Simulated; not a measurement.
# 3 C2H2 + 3 C2H4 in a periodic box: molecular dynamics

The plan is to see how the packed molecules move, order and perhaps react. The start is relaxed first. Runs: 270 steps of 0.75 fs under a Langevin thermostat at 350 K; 400 steps of 0.5 fs under a Langevin thermostat at 350 K. The molecules were packed at random to 0.591 g/cm³.

Method: DFT PBE+D3(BJ), plane waves, PAW, scalar-relativistic, no spin polarisation.

### 1 Starting point

The cell holds 30 atoms (C12H18): a = 7.697 Å, b = 7.697 Å, c = 7.697 Å, α = 90.00°, β = 90.00°, γ = 90.00°.

The coordinates stand in the first input below.

### 2 Preparing the start

Input file input.yaml:

```yaml
crystal:
  lattice:
    - [7.697002, 0.0, 0.0]
    - [0.0, 7.697002, 0.0]
    - [0.0, 0.0, 7.697002]
  atoms:
    - { symbol: C, position: [0.0300052, 0.7610372, 0.8373247] }
    - { symbol: C, position: [0.0675477, 0.6644225, 0.7180706] }
    - { symbol: H, position: [0.100452, 0.579744, 0.6135497] }
    - { symbol: H, position: [-0.0028991, 0.8457157, 0.9418456] }
    - { symbol: C, position: [0.1283882, 0.3876594, 1.0107169] }
    - { symbol: C, position: [0.0316782, 0.3277254, 0.901079] }
    - { symbol: H, position: [-0.0530839, 0.2751959, 0.8049863] }
    - { symbol: H, position: [0.2131502, 0.4401888, 1.1068096] }
    - { symbol: C, position: [0.7351454, 0.6030612, 0.1247756] }
    - { symbol: C, position: [0.8406965, 0.5825439, 0.2405486] }
    - { symbol: H, position: [0.9332074, 0.5645615, 0.3420184] }
    - { symbol: H, position: [0.6426345, 0.6210436, 0.0233057] }
    - { symbol: C, position: [0.4986931, 0.6852778, 0.4243475] }
    - { symbol: C, position: [0.5744427, 0.8317392, 0.3705691] }
    - { symbol: H, position: [0.4818594, 0.5747484, 0.3385398] }
    - { symbol: H, position: [0.4508153, 0.670688, 0.5560969] }
    - { symbol: H, position: [0.6223205, 0.8463289, 0.2388196] }
    - { symbol: H, position: [0.5912764, 0.9422686, 0.4563767] }
    - { symbol: C, position: [0.5897125, 0.0704133, 0.8009864] }
    - { symbol: C, position: [0.4165953, 0.0730034, 0.7907493] }
    - { symbol: H, position: [0.6678216, 0.1815194, 0.7633372] }
    - { symbol: H, position: [0.659494, -0.0429055, 0.847381] }
    - { symbol: H, position: [0.3468138, 0.1863222, 0.7443547] }
    - { symbol: H, position: [0.3384862, -0.0381027, 0.8283985] }
    - { symbol: C, position: [0.1072615, 0.1070477, 0.3213823] }
    - { symbol: C, position: [0.2465927, 0.0163299, 0.3707601] }
    - { symbol: H, position: [0.0990277, 0.166673, 0.1939457] }
    - { symbol: H, position: [-0.0035327, 0.1249208, 0.4066364] }
    - { symbol: H, position: [0.3573869, -0.0015431, 0.2855059] }
    - { symbol: H, position: [0.2548265, -0.0432954, 0.4981967] }
basis:
  ecutwfc: 420.0
kpoints:
  mp_grid: { grid: [1, 1, 1] }
hamiltonian:
  xc: pbe
  dispersion: d3bj
scf:
  occupations: { method: fermi_dirac, width: 0.05 }
  lower_state_search: "off"
relax:
  f_tol: 0.3
  max_steps: 15
  adjacent_minimum: "off"
```

Started as:

```
dft run input.yaml --threads 1 --pin off --max-ram 3072MiB --backend cpu --events-out ev --progress --plain --runs-dir out
```

Log, cut to the lines that bear on the results:

```text
Warning: RAYON_NUM_THREADS=1 ignored (pool sized by the plan → 1); use --threads N
[...]
Pseudopotentials: kind: paw
Pseudopotential: C, paw, valence charge 4, recommended cutoff 420 eV (normal), C.paw
Pseudopotential: H, paw, valence charge 1, recommended cutoff 420 eV (normal), H.paw
Functional definition: PBE
[...]
Crystal: 30 atoms, lattice volume = 456.000 Å³
Basis set: ecut = 420 eV, 8925 PW (Γ), exchange–correlation on 108×108×108 points (8 copies of the dense FFT grid, shifted against one another)
Bands: 63, of which v1, the nominal top of the filled ones, is band 33 counted from 1 (32 counted from 0)
Symmetry: 1 space group operations
Space group: P1 (ITA 1), of the structure as read, at distance tolerance 7.7e-5 Å
k-points: 1
[...]
SCF iter   1: F=—  HF=-3290.371355 eV  |F-HF|=—  |Δ(HF+E_count)|=         —  Δρ=3.91e-3  dr2=1.04e-1  ethr=1.77e-3  ⟨swp⟩=6.0  Hψ=302  notcnv=0  defer=10
[...]
relax step   1: F+E_penalty+E_count = -3290.36512499 eV  Δ(F+E_penalty+E_count) = +0.000e0 eV  max|allowed force component| = 1.249e0 eV/Å  Δτ_max = 0.0000 Å  (6 SCF iters, dr2 threshold 1.00e-4 eV, accepted)
[...]
relax step   3: F+E_penalty+E_count = -3290.69088400 eV  Δ(F+E_penalty+E_count) = -1.401e-6 eV  max|allowed force component| = 2.843e-1 eV/Å  Δτ_max = 0.0000 Å  (4 SCF iters, accepted)
[...]
relax step   4: F+E_penalty+E_count = -3290.92837919 eV  Δ(F+E_penalty+E_count) = -2.375e-1 eV  max|allowed force component| = 7.400e-1 eV/Å  Δτ_max = 0.1950 Å  (10 SCF iters, accepted)
```

### 3 The output, continued: start relaxed

The log, continued:

```text
preconditioner: auto → Resta (q_TF=auto, 1.977 Å⁻¹)  ε∞=2.1  [insulator: Δε(μ)=5.033 eV  Ē_g=13.221 eV  σ=0.050 eV  W_gap=1.00  n_scr=56 (ndim 8)  ℏωp=14.1 eV  f_vac=0.295  D(μ)=0.00/eV (n_scr^D=0)  ε∞_Penn≈2.1]
relax step   5: F+E_penalty+E_count = -3291.07642401 eV  Δ(F+E_penalty+E_count) = -1.480e-1 eV  max|allowed force component| = 4.521e-1 eV/Å  Δτ_max = 0.2000 Å  (7 SCF iters, dr2 threshold 1.00e-4 eV, accepted)
preconditioner: auto → Resta (q_TF=auto, 1.977 Å⁻¹)  ε∞=2.1  [insulator: Δε(μ)=5.082 eV  Ē_g=13.181 eV  σ=0.050 eV  W_gap=1.00  n_scr=56 (ndim 8)  ℏωp=14.1 eV  f_vac=0.283  D(μ)=0.00/eV (n_scr^D=0)  ε∞_Penn≈2.1]
relax step   6: F+E_penalty+E_count = -3291.17734393 eV  Δ(F+E_penalty+E_count) = -1.009e-1 eV  max|allowed force component| = 2.701e-1 eV/Å  Δτ_max = 0.1928 Å  (10 SCF iters, accepted)
preconditioner: auto → Resta (q_TF=auto, 1.977 Å⁻¹)  ε∞=2.1  [insulator: Δε(μ)=5.106 eV  Ē_g=13.181 eV  σ=0.050 eV  W_gap=1.00  n_scr=56 (ndim 8)  ℏωp=14.1 eV  f_vac=0.275  D(μ)=0.00/eV (n_scr^D=0)  ε∞_Penn≈2.1]
relax step   7: F+E_penalty+E_count = -3291.25050906 eV  Δ(F+E_penalty+E_count) = -7.317e-2 eV  max|allowed force component| = 3.544e-1 eV/Å  Δτ_max = 0.1912 Å  (10 SCF iters, accepted)
preconditioner: auto → Resta (q_TF=auto, 1.977 Å⁻¹)  ε∞=2.1  [insulator: Δε(μ)=5.132 eV  Ē_g=13.187 eV  σ=0.050 eV  W_gap=1.00  n_scr=56 (ndim 8)  ℏωp=14.1 eV  f_vac=0.267  D(μ)=0.00/eV (n_scr^D=0)  ε∞_Penn≈2.1]
relax step   8: F+E_penalty+E_count = -3291.31070196 eV  Δ(F+E_penalty+E_count) = -6.019e-2 eV  max|allowed force component| = 3.019e-1 eV/Å  Δτ_max = 0.1922 Å  (10 SCF iters, accepted)
preconditioner: auto → Resta (q_TF=auto, 1.977 Å⁻¹)  ε∞=2.1  [insulator: Δε(μ)=5.117 eV  Ē_g=13.216 eV  σ=0.050 eV  W_gap=1.00  n_scr=56 (ndim 8)  ℏωp=14.1 eV  f_vac=0.264  D(μ)=0.00/eV (n_scr^D=0)  ε∞_Penn≈2.1]
relax step   9: F+E_penalty+E_count = -3291.36025983 eV  Δ(F+E_penalty+E_count) = -4.956e-2 eV  max|allowed force component| = 2.870e-1 eV/Å  Δτ_max = 0.1951 Å  (9 SCF iters, accepted)
preconditioner: auto → Resta (q_TF=auto, 1.977 Å⁻¹)  ε∞=2.1  [insulator: Δε(μ)=5.074 eV  Ē_g=13.230 eV  σ=0.050 eV  W_gap=1.00  n_scr=56 (ndim 8)  ℏωp=14.1 eV  f_vac=0.262  D(μ)=0.00/eV (n_scr^D=0)  ε∞_Penn≈2.1]
relax step  10: F+E_penalty+E_count = -3291.40739360 eV  Δ(F+E_penalty+E_count) = -4.713e-2 eV  max|allowed force component| = 2.881e-1 eV/Å  Δτ_max = 0.1928 Å  (10 SCF iters, accepted)
Free energy (F): -3291.407394 eV
Harris-Foulkes:  -3291.407394 eV  (|F-HF|=2.38e-8)
Internal energy: -3291.407394 eV  (E = F + TS)
E sigma→0 (E₀):  -3291.407394 eV
Fermi energy:    -0.740395 eV
--- Per-component energies (eV) ---
  E_band       = -561.738590
  E_kinetic    = 1306.174221
  E_local      = -3697.353619  (includes V_loc(G=0)·N_el)
  E_nonlocal   = 364.930366
  E_hartree    = 1229.999844
  E_xc         = -723.770900
  E_vxc        = -901.464006  (∫ρ·V_xc dr)
  E_paw        = -1202.273996  (= ΣΔE_a)
  E_vpaw       = -94.000410  (= ΣTr[D̂ρ^β])
  E_aug_tail   = -0.024101  (compensation charges beyond the density's cutoff)
  E_ewald      = -567.934532
  E_disp       = -1.154677  (pairwise vdW)
  E_smearing   = -0.000000  (= −TS)
  E_closure    = 0.000000  (closes the sum)
  Σ components = -3291.407394   (vs F -3291.407394, Δ=0.00e0)
--- Forces (eV/Å), atoms counted from 1 ---
  atom   1  C      0.03242697    -0.14126315    -0.24204104
  atom   2  C     -0.00460029     0.10140544     0.23353605
  atom   3  H     -0.03250327     0.08235789     0.09098703
  atom   4  H     -0.00182040    -0.02370005    -0.08259022
  atom   5  C      0.00727232     0.02167114     0.04390731
[...]
  atom   6  C     -0.04690618     0.00585602    -0.04158769
  atom   7  H      0.01325074    -0.02652252    -0.01698932
  atom   8  H      0.04071890     0.02462355     0.01627079
  atom   9  C      0.10538797    -0.04437749     0.28810430
  atom  10  C     -0.15093194     0.08008294    -0.26141492
  atom  11  H     -0.05446126     0.00100604    -0.12428597
  atom  12  H      0.08096601    -0.01952988     0.08440398
  atom  13  C     -0.00943407     0.08558401    -0.03513478
  atom  14  C     -0.05812709    -0.06239475     0.08049539
  atom  15  H      0.01091123    -0.06193783    -0.01807154
  atom  16  H     -0.00104171    -0.00403238     0.02662633
  atom  17  H      0.02622222    -0.01686274    -0.07405453
  atom  18  H      0.00676052     0.02963773     0.02414716
  atom  19  C     -0.14428313    -0.10462929    -0.04023054
  atom  20  C      0.21223292    -0.02116841    -0.01532965
  atom  21  H      0.00003660    -0.02292235     0.05468793
  atom  22  H     -0.12755474     0.15978907    -0.12077386
  atom  23  H      0.09390641    -0.10660860     0.16331347
  atom  24  H      0.00329066     0.06311138    -0.00724378
  atom  25  C      0.07056597    -0.11403243    -0.00646921
  atom  26  C     -0.06471188    -0.06359460    -0.09615833
  atom  27  H      0.04112894    -0.00987217     0.06721580
  atom  28  H      0.06667954     0.07002538    -0.03324599
  atom  29  H     -0.08189585     0.04502432     0.09153963
  atom  30  H     -0.03354747     0.07323731    -0.04965526
  max |Σ_I F_I| component: 6.14e-5 eV/Å
--- Relaxed structure (10 steps of the walk, 10 accepted, 0 SCFs on fresh bases) ---
  F+E_penalty+E_count = -3291.40739360 eV   max|allowed force component| = 2.881e-1 eV/Å
  atoms:
    - { symbol: C, position: [0.049290299204653866, 0.8286923174214991, 0.8288032604457736] }
    - { symbol: C, position: [0.06012072842111741, 0.7606525217333215, 0.6874856852116273] }
    - { symbol: H, position: [0.07187387784158905, 0.6979798158079911, 0.563406537652119] }
    - { symbol: H, position: [0.040596945799597696, 0.8870568017740387, 0.9552816317137132] }
    - { symbol: C, position: [0.1968006074653353, 0.3637208322844479, 0.9758404633267237] }
    - { symbol: C, position: [0.12199906444239204, 0.285031724616518, 0.8630337157404578] }
    - { symbol: H, position: [0.056997184856934724, 0.21464208509455748, 0.7620917661462497] }
    - { symbol: H, position: [0.26330671674554695, 0.43424183939008243, 1.07548892761983] }
    - { symbol: C, position: [0.7091319015046494, 0.5562810798954478, 0.010070452075063786] }
    - { symbol: C, position: [0.7792952526264119, 0.5221360116983681, 0.14667432112491724] }
    - { symbol: H, position: [0.8414324932162214, 0.49297853004012104, 0.2681405592217208] }
    - { symbol: H, position: [0.6482644536695771, 0.5874721817832974, -0.11169840289687714] }
    - { symbol: C, position: [0.5063107640630833, 0.6702562762410341, 0.4934491122478431] }
    - { symbol: C, position: [0.5743909441059755, 0.8134272676844945, 0.42345677117432995] }
    - { symbol: H, position: [0.5040337314394797, 0.5474788148900155, 0.4228543188984822] }
    - { symbol: H, position: [0.44762627483880146, 0.6713151533874819, 0.6225095227279429] }
    - { symbol: H, position: [0.6308676850402918, 0.8125653903869321, 0.2939624270651664] }
    - { symbol: H, position: [0.5759191985679661, 0.935701972407894, 0.494735938333098] }
    - { symbol: C, position: [0.6564740501234198, 0.07587700755801155, 0.871223125489483] }
    - { symbol: C, position: [0.4923641752661022, 0.061095142937466485, 0.8164507223906664] }
    - { symbol: H, position: [0.7410925720370816, 0.17884836835971443, 0.8228628407652776] }
    - { symbol: H, position: [0.7131640859047041, -0.014720030857335779, 0.9656541363782541] }
    - { symbol: H, position: [0.4364193896436338, 0.1506960064591982, 0.7209785776701196] }
    - { symbol: H, position: [0.4067406739680904, -0.041905156311007545, 0.8633313383922885] }
    - { symbol: C, position: [-0.010957856756094168, 0.10361966138632746, 0.33560036444253616] }
    - { symbol: C, position: [0.15859841062700572, 0.07080467652981064, 0.3544143888464971] }
    - { symbol: H, position: [-0.062346763357186495, 0.16531293052907237, 0.2183322159155184] }
    - { symbol: H, position: [-0.10513010829037826, 0.06515399061787312, 0.4350219860419003] }
    - { symbol: H, position: [0.2524323535518635, 0.10234404889952359, 0.2522079821830733] }
    - { symbol: H, position: [0.20970659343213194, 0.005575737353802015, 0.46974981365620283] }
```

Wall time 21 s (1 thread of Intel Xeon Platinum 8488C (Sapphire Rapids), shared host); peak memory 0.49 GiB.

Relaxation path:

| step | energy from step 1 (eV/cell) | largest force component (eV/Å) |
| --- | --- | --- |
| 1 | 0.0000 | 1.2492 |
| 2 | -0.3258 | 0.2842 |
| 3 | -0.3258 | 0.2843 |
| 4 | -0.5633 | 0.7400 |
| 5 | -0.7113 | 0.4521 |
| 6 | -0.8122 | 0.2701 |
| 7 | -0.8854 | 0.3544 |
| 8 | -0.9456 | 0.3019 |
| 9 | -0.9951 | 0.2870 |
| 10 | -1.0423 | 0.2881 |

Step 1 is the start. Step 3 solves the same geometry again.

The atom that moved most is H27, by 1.26 Å.

### 4 Run 1

270 steps of 0.75 fs under a Langevin thermostat at 350 K, from the relaxed start.

Input file input.yaml:

```yaml
crystal:
  lattice:
    - [7.697002, 0.0, 0.0]
    - [0.0, 7.697002, 0.0]
    - [0.0, 0.0, 7.697002]
  atoms:
    - { symbol: C, position: [0.0492903, 0.82869232, 0.82880326] }
    - { symbol: C, position: [0.06012073, 0.76065252, 0.68748569] }
    - { symbol: H, position: [0.07187388, 0.69797982, 0.56340654] }
    - { symbol: H, position: [0.04059695, 0.8870568, 0.95528163] }
    - { symbol: C, position: [0.19680061, 0.36372083, 0.97584046] }
    - { symbol: C, position: [0.12199906, 0.28503172, 0.86303372] }
    - { symbol: H, position: [0.05699718, 0.21464209, 0.76209177] }
    - { symbol: H, position: [0.26330672, 0.43424184, 1.07548893] }
    - { symbol: C, position: [0.7091319, 0.55628108, 0.01007045] }
    - { symbol: C, position: [0.77929525, 0.52213601, 0.14667432] }
    - { symbol: H, position: [0.84143249, 0.49297853, 0.26814056] }
    - { symbol: H, position: [0.64826445, 0.58747218, -0.1116984] }
    - { symbol: C, position: [0.50631076, 0.67025628, 0.49344911] }
    - { symbol: C, position: [0.57439094, 0.81342727, 0.42345677] }
    - { symbol: H, position: [0.50403373, 0.54747881, 0.42285432] }
    - { symbol: H, position: [0.44762627, 0.67131515, 0.62250952] }
    - { symbol: H, position: [0.63086769, 0.81256539, 0.29396243] }
    - { symbol: H, position: [0.5759192, 0.93570197, 0.49473594] }
    - { symbol: C, position: [0.65647405, 0.07587701, 0.87122313] }
    - { symbol: C, position: [0.49236418, 0.06109514, 0.81645072] }
    - { symbol: H, position: [0.74109257, 0.17884837, 0.82286284] }
    - { symbol: H, position: [0.71316409, -0.01472003, 0.96565414] }
    - { symbol: H, position: [0.43641939, 0.15069601, 0.72097858] }
    - { symbol: H, position: [0.40674067, -0.04190516, 0.86333134] }
    - { symbol: C, position: [-0.01095786, 0.10361966, 0.33560036] }
    - { symbol: C, position: [0.15859841, 0.07080468, 0.35441439] }
    - { symbol: H, position: [-0.06234676, 0.16531293, 0.21833222] }
    - { symbol: H, position: [-0.10513011, 0.06515399, 0.43502199] }
    - { symbol: H, position: [0.25243235, 0.10234405, 0.25220798] }
    - { symbol: H, position: [0.20970659, 0.00557574, 0.46974981] }
basis:
  ecutwfc: 420.0
kpoints:
  mp_grid: { grid: [1, 1, 1] }
hamiltonian:
  xc: pbe
  dispersion: d3bj
scf:
  occupations: { method: fermi_dirac, width: 0.05 }
  lower_state_search: "off"
md:
  timestep: 0.75
  n_steps: 270
  ensemble: nvt_langevin
  temperature: 350.0
  initial_velocities: maxwell_boltzmann
  seed: 609419
  friction: 0.02
```

Started as:

```
dft run input.yaml --threads 1 --pin off --max-ram 3072MiB --backend cpu --events-out ev --progress --plain --runs-dir out
```

Log, cut to the lines that bear on the results:

```text
Warning: md: disabling space-group detection — thermal motion breaks the input geometry's symmetry, so no spatial operation reduces the k-mesh or symmetrises the density; time reversal is kept, so that k and −k are solved as one point where they differ and the mesh holds both, and exact [...]
Warning: RAYON_NUM_THREADS=1 ignored (pool sized by the plan → 1); use --threads N
[...]
[... 4 set-up lines as earlier in the session ...]
[...]
Bands: 63, of which v1, the nominal top of the filled ones, is band 33 counted from 1 (32 counted from 0)
[... 1 set-up line as earlier in the session ...]
k-points: 1
[...]
SCF iter   1: F=—  HF=-3291.397136 eV  |F-HF|=—  |Δ(HF+E_count)|=         —  Δρ=2.90e-3  dr2=5.99e-2  ethr=1.77e-3  ⟨swp⟩=6.0  Hψ=303  notcnv=0  defer=10
[...]
md step     0: t =     0.00 fs  T =   338.3 K  F+E_penalty+E_count = -3291.40739363 eV  E_kin = 1.311989 eV  (10 SCF iters)
[...]
md step     5: t =     3.75 fs  T =   212.5 K  F+E_penalty+E_count = -3290.97802497 eV  E_kin = 0.824219 eV  (7 SCF iters, 3 dispersion substeps)
md step     6: t =     4.50 fs  T =   193.1 K  F+E_penalty+E_count = -3290.94092410 eV  E_kin = 0.748808 eV  (7 SCF iters, 3 dispersion substeps)
```

### 5 The output, continued: dynamics from the start

The log, continued, cut to the lines that bear on the results:

```text
md step     7: t =     5.25 fs  T =   187.6 K  F+E_penalty+E_count = -3290.86286621 eV  E_kin = 0.727524 eV  (7 SCF iters, 3 dispersion substeps)
[...]
md step    21: t =    15.75 fs  T =   239.7 K  F+E_penalty+E_count = -3290.89520125 eV  E_kin = 0.929617 eV  (7 SCF iters, 3 dispersion substeps)
[...]
md step    35: t =    26.25 fs  T =   285.2 K  F+E_penalty+E_count = -3290.86718203 eV  E_kin = 1.106115 eV  (7 SCF iters, 3 dispersion substeps)
[...]
  atom   3  H      0.15227442    -0.78843483    -1.95795432
  atom   4  H     -0.12644235     0.37877205     1.19706263
  atom   5  C      0.38934142     0.47010334     0.50355743
  atom   6  C      1.20681085     0.39282346    -0.63788870
  atom   7  H     -1.06621372    -0.71114963    -0.10874278
  atom   8  H     -0.16687551    -0.15758847    -0.17849373
[...]
--- MD trajectory: 270 steps, t = 0.0 → 202.5 fs ---
  final state: T = 398.4 K   F+E_penalty+E_count = -3289.94454659 eV   E_kin = 1.544737 eV
```

It took 7.3 min on 1 thread of Intel Xeon Platinum 8488C (Sapphire Rapids), shared host; peak memory 0.55 GiB.

### 6 The trajectory

One step in 20; energies are changes from step 0; msd is the mean square displacement from the start, the centre of mass held:

| time (fs) | T (K) | potential energy change (meV/atom) | msd H (Å²) | msd C (Å²) |
| --- | --- | --- | --- | --- |
| 0.0 | 338 | 0.0 | 0.000 | 0.000 |
| 15.0 | 241 | 17.6 | 0.031 | 0.007 |
| 30.0 | 272 | 23.6 | 0.110 | 0.022 |
| 45.0 | 320 | 25.1 | 0.157 | 0.048 |
| 60.0 | 326 | 32.8 | 0.248 | 0.070 |
| 75.0 | 332 | 50.1 | 0.344 | 0.094 |
| 90.0 | 422 | 42.2 | 0.360 | 0.126 |
| 105.0 | 414 | 50.7 | 0.394 | 0.165 |
| 120.0 | 406 | 36.3 | 0.566 | 0.188 |
| 135.0 | 400 | 49.5 | 0.737 | 0.226 |
| 150.0 | 329 | 56.3 | 0.851 | 0.282 |
| 165.0 | 349 | 49.6 | 1.108 | 0.321 |
| 180.0 | 432 | 51.0 | 1.179 | 0.373 |
| 195.0 | 454 | 46.1 | 1.270 | 0.439 |
| 202.5 | 398 | 48.8 | 1.351 | 0.462 |

time (fs), T (K) and a bar:
```
      0.0        338 ##############
      9.0        176 
     17.2        257 #######
     26.2        285 #########
     35.2        230 #####
     44.2        327 #############
     52.5        302 ###########
     61.5        367 #################
     70.5        413 ####################
     79.5        323 #############
     87.8        462 #########################
     96.8        435 ######################
    105.8        447 #######################
    114.8        457 ########################
    123.0        344 ###############
    132.0        472 ##########################
    141.0        523 ##############################
    150.0        329 #############
    158.2        427 ######################
    167.2        381 ##################
    176.2        461 #########################
    185.2        508 #############################
    193.5        389 ##################
    202.5        398 ###################
```

Pair distribution over the second half of the run:

| r (Å) | g H–H | g C–H | g C–C |
| --- | --- | --- | --- |
| 0.68 | 0.00 | 0.00 | 0.00 |
| 0.84 | 0.00 | 0.00 | 0.00 |
| 1.00 | 0.00 | 7.11 | 0.00 |
| 1.16 | 0.00 | 8.81 | 4.60 |
| 1.32 | 0.00 | 0.00 | 7.80 |
| 1.48 | 0.00 | 0.00 | 0.40 |
| 1.64 | 0.16 | 0.00 | 0.00 |
| 1.80 | 1.45 | 0.00 | 0.00 |
| 1.96 | 0.95 | 0.49 | 0.00 |
| 2.12 | 0.19 | 2.05 | 0.00 |
| 2.28 | 0.52 | 1.45 | 0.00 |
| 2.44 | 1.29 | 0.13 | 0.00 |
| 2.60 | 1.13 | 0.23 | 0.00 |
| 2.76 | 0.85 | 0.50 | 0.00 |
| 2.92 | 0.88 | 0.72 | 0.05 |
| 3.08 | 1.55 | 0.99 | 0.28 |
| 3.24 | 1.32 | 0.85 | 0.91 |
| 3.40 | 1.16 | 0.90 | 0.93 |
| 3.56 | 1.08 | 1.06 | 0.80 |
| 3.72 | 0.99 | 1.05 | 1.78 |

First peaks of g(r) (not always the tallest), and, where a minimum follows, the mean number of second-named atoms round a first-named one up to the next minimum:

| pair | peak (Å) | height | minimum (Å) | neighbours |
| --- | --- | --- | --- | --- |
| H–H | 1.88 | 1.7 | 2.12 | 0.7 |
| C–H | 1.08 | 14.1 | 1.32 | 1.5 |
| C–C | 1.24 | 8.4 | 1.56 | 1.0 |

Maxima of the velocity power spectrum (cm⁻¹, relative height; resolution about 330 cm⁻¹): 740 (75), 1400 (54), 3090 (35).

[end of part 1 of 2]
